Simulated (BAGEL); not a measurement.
**CH3FMgO (SMILES C[O][Mg][F]): HF/STO-3G (density fitting with qzvpp-jkfit)**

Aim: the vertical ionisation energy of CH3FMgO at HF/STO-3G (density fitting with qzvpp-jkfit), from 2 runs. 

The calculation is run with BAGEL 1.2.2.

7 further runs of the same task are left out: 7 that didn't finish.

## (1) The system as given

CH3FMgO has 7 atoms, charge 0, and is taken as a singlet. SMILES: `C[O][Mg][F]`. Geometry: relaxed at PBE0-D4/def2-TZVP.

Bond lengths: C1–O2 1.378 Å, O2–Mg3 1.751 Å, Mg3–F4 1.751 Å, C1–H5 1.099 Å, C1–H6 1.099 Å, C1–H7 1.099 Å. Angles: C1–O2–Mg3 179.9°, O2–Mg3–F4 180.0°, O2–C1–H5 111.7°, O2–C1–H6 111.7°, O2–C1–H7 111.7°, H5–C1–H6 107.2°, H5–C1–H7 107.2°, H6–C1–H7 107.2°.

## (2) A single-point energy at HF/STO-3G (density fitting with qzvpp-jkfit)

File hf.json:

```json
{ "bagel": [

{
  "title": "molecule",
  "basis": "sto-3g",
  "df_basis": "qzvpp-jkfit",
  "angstrom": true,
  "geometry": [
    { "atom": "C", "xyz": [    0.037100,    1.151300,    0.108000 ] },
    { "atom": "O", "xyz": [    0.003500,   -0.219500,   -0.025400 ] },
    { "atom": "Mg", "xyz": [   -0.038900,   -1.961400,   -0.198500 ] },
    { "atom": "F", "xyz": [   -0.081300,   -3.703000,   -0.371700 ] },
    { "atom": "H", "xyz": [   -0.803400,    1.630300,   -0.413600 ] },
    { "atom": "H", "xyz": [   -0.017500,    1.457700,    1.162100 ] },
    { "atom": "H", "xyz": [    0.961800,    1.576700,   -0.306600 ] }
  ]
},
{ "title": "hf" },
{ "title": "print", "file": "orbitals.molden", "orbitals": true }

]}
```

Launch:

```sh
$ BAGEL_NUM_THREADS=1 BAGEL hf.json > hf.out
```

Log:

```text
* using 1 threads per process

  ===============================================================
  ===============================================================

  *** Geometry ***

  { "atom" : "C", "xyz" : [      0.070109,      2.175642,      0.204090 ] },
  { "atom" : "O", "xyz" : [      0.006614,     -0.414795,     -0.047999 ] },
  { "atom" : "Mg", "xyz" : [     -0.073510,     -3.706509,     -0.375111 ] },
  { "atom" : "F", "xyz" : [     -0.153635,     -6.997656,     -0.702411 ] },
  { "atom" : "H", "xyz" : [     -1.518206,      3.080821,     -0.781591 ] },
  { "atom" : "H", "xyz" : [     -0.033070,      2.754654,      2.196051 ] },
  { "atom" : "H", "xyz" : [      1.817539,      2.979531,     -0.579390 ] },

  Number of auxiliary basis functions:      395

  Since a DF basis is specified, we compute 2- and 3-index integrals:
    o Being stored without compression. Storage requirement is 0.002 GB

  Number of basis functions:       27
  Number of electrons      :       38

    * METHOD: MOLECULE                             0.08

  *** RHF ***

  === Nuclear Repulsion ===
   132.5855194198

      * DIIS with orbital gradients will be used.

  === RHF iteration (sto-3g) ===
      0       -408.05266968          0.02247118           0.01
      1       -408.17138480          0.00522266           0.01
      2       -408.17746417          0.00112104           0.01
      3       -408.17792556          0.00022910           0.01
      4       -408.17795036          0.00005483           0.01
      5       -408.17795160          0.00000854           0.01
      6       -408.17795163          0.00000206           0.01
      7       -408.17795164          0.00000055           0.01
      8       -408.17795164          0.00000013           0.01
      9       -408.17795164          0.00000002           0.01
     10       -408.17795164          0.00000000           0.01
    * SCF iteration converged.

    * Permanent dipole moment:
           (    0.002309,     0.096050,     0.009550) a.u.

    * METHOD: HF                                   0.15

    * METHOD: PRINT                                0.00

  ===============================================================
```

Wall time 0.4 s (1 thread of Arm Neoverse V2, shared host); peak memory 0.081 GiB.

## (3) The doublet cation

File job.json:

```json
{ "bagel" : [

{
  "title" : "molecule",
  "basis" : "sto-3g",
  "df_basis" : "qzvpp-jkfit",
  "angstrom" : true,
  "geometry" : [
    { "atom" : "C", "xyz" : [       0.037100,       1.151300,       0.108000 ] },
    { "atom" : "O", "xyz" : [       0.003500,      -0.219500,      -0.025400 ] },
    { "atom" : "Mg", "xyz" : [      -0.038900,      -1.961400,      -0.198500 ] },
    { "atom" : "F", "xyz" : [      -0.081300,      -3.703000,      -0.371700 ] },
    { "atom" : "H", "xyz" : [      -0.803400,       1.630300,      -0.413600 ] },
    { "atom" : "H", "xyz" : [      -0.017500,       1.457700,       1.162100 ] },
    { "atom" : "H", "xyz" : [       0.961800,       1.576700,      -0.306600 ] }
  ]
},

{ "title" : "uhf", "charge" : 1, "nopen" : 1 },

{ "title" : "print", "file" : "orbitals.molden", "orbitals" : true }

]}
```

Launch:

```sh
$ BAGEL_NUM_THREADS=1 BAGEL job.json > job.out
```

Log:

```text
* using 1 threads per process

  ===============================================================
  ===============================================================

  *** Geometry ***

  { "atom" : "C", "xyz" : [      0.070109,      2.175642,      0.204090 ] },
  { "atom" : "O", "xyz" : [      0.006614,     -0.414795,     -0.047999 ] },
  { "atom" : "Mg", "xyz" : [     -0.073510,     -3.706509,     -0.375111 ] },
  { "atom" : "F", "xyz" : [     -0.153635,     -6.997656,     -0.702411 ] },
  { "atom" : "H", "xyz" : [     -1.518206,      3.080821,     -0.781591 ] },
  { "atom" : "H", "xyz" : [     -0.033070,      2.754654,      2.196051 ] },
  { "atom" : "H", "xyz" : [      1.817539,      2.979531,     -0.579390 ] },

  Number of auxiliary basis functions:      395

  Since a DF basis is specified, we compute 2- and 3-index integrals:
    o Being stored without compression. Storage requirement is 0.002 GB

  Number of basis functions:       27
  Number of electrons      :       38

    * METHOD: MOLECULE                             0.08

  *** Open-shell HF ***

  === Nuclear Repulsion ===
   132.5855194198

      * DIIS with orbital gradients will be used.

  === UHF iteration (sto-3g) ===
      0       -407.88479215          0.04376493           0.02
      1       -408.02874245          0.01356162           0.02
      2       -408.04416423          0.00499080           0.02
      3       -408.04687986          0.00225256           0.02
      4       -408.04768264          0.00026159           0.02
      5       -408.04770331          0.00006229           0.02
      6       -408.04770671          0.00001220           0.02
      7       -408.04770772          0.00000512           0.02
      8       -408.04770808          0.00000270           0.02
      9       -408.04770820          0.00000092           0.02
[... 40 lines of this table left out ...]
     50       -408.04770824          0.00000051           0.02
     51       -408.04770824          0.00000008           0.02
     52       -408.04770824          0.00000002           0.02
     53       -408.04770824          0.00000001           0.02
    * SCF iteration converged.

    * S^2 (UHF) is 0.7558

    * Permanent dipole moment:
           (   -0.009254,    -2.075973,    -0.232907) a.u.

    * METHOD: UHF                                  1.00

    * METHOD: PRINT                                0.00

  ===============================================================
```

It took 1.2 s on 1 thread of Arm Neoverse V2, shared host; peak memory 0.081 GiB.

## (4) Summary of results

At HF/STO-3G (density fitting with qzvpp-jkfit):

| quantity | value |
| --- | --- |
| singlet CH3FMgO: total energy | -408.17795 Eh |
| singlet CH3FMgO: dipole moment | 0.25 D |
| singlet CH3FMgO: HOMO energy | -6.14 eV |
| singlet CH3FMgO: LUMO energy | 10.35 eV |
| singlet CH3FMgO: HOMO–LUMO gap | 16.49 eV |
| doublet cation: total energy | -408.04771 Eh |
| doublet cation: ⟨S²⟩ | 0.756 |
| vertical ionisation energy (to the doublet cation) | 3.544 eV |

In words: Removing an electron at fixed nuclei costs 3.54 eV (342 kJ/mol). The negative HOMO energy of the first species, 6.14 eV, lies 2.60 eV above that difference. In a minimal basis such a difference can be off by several eV, whatever the method.
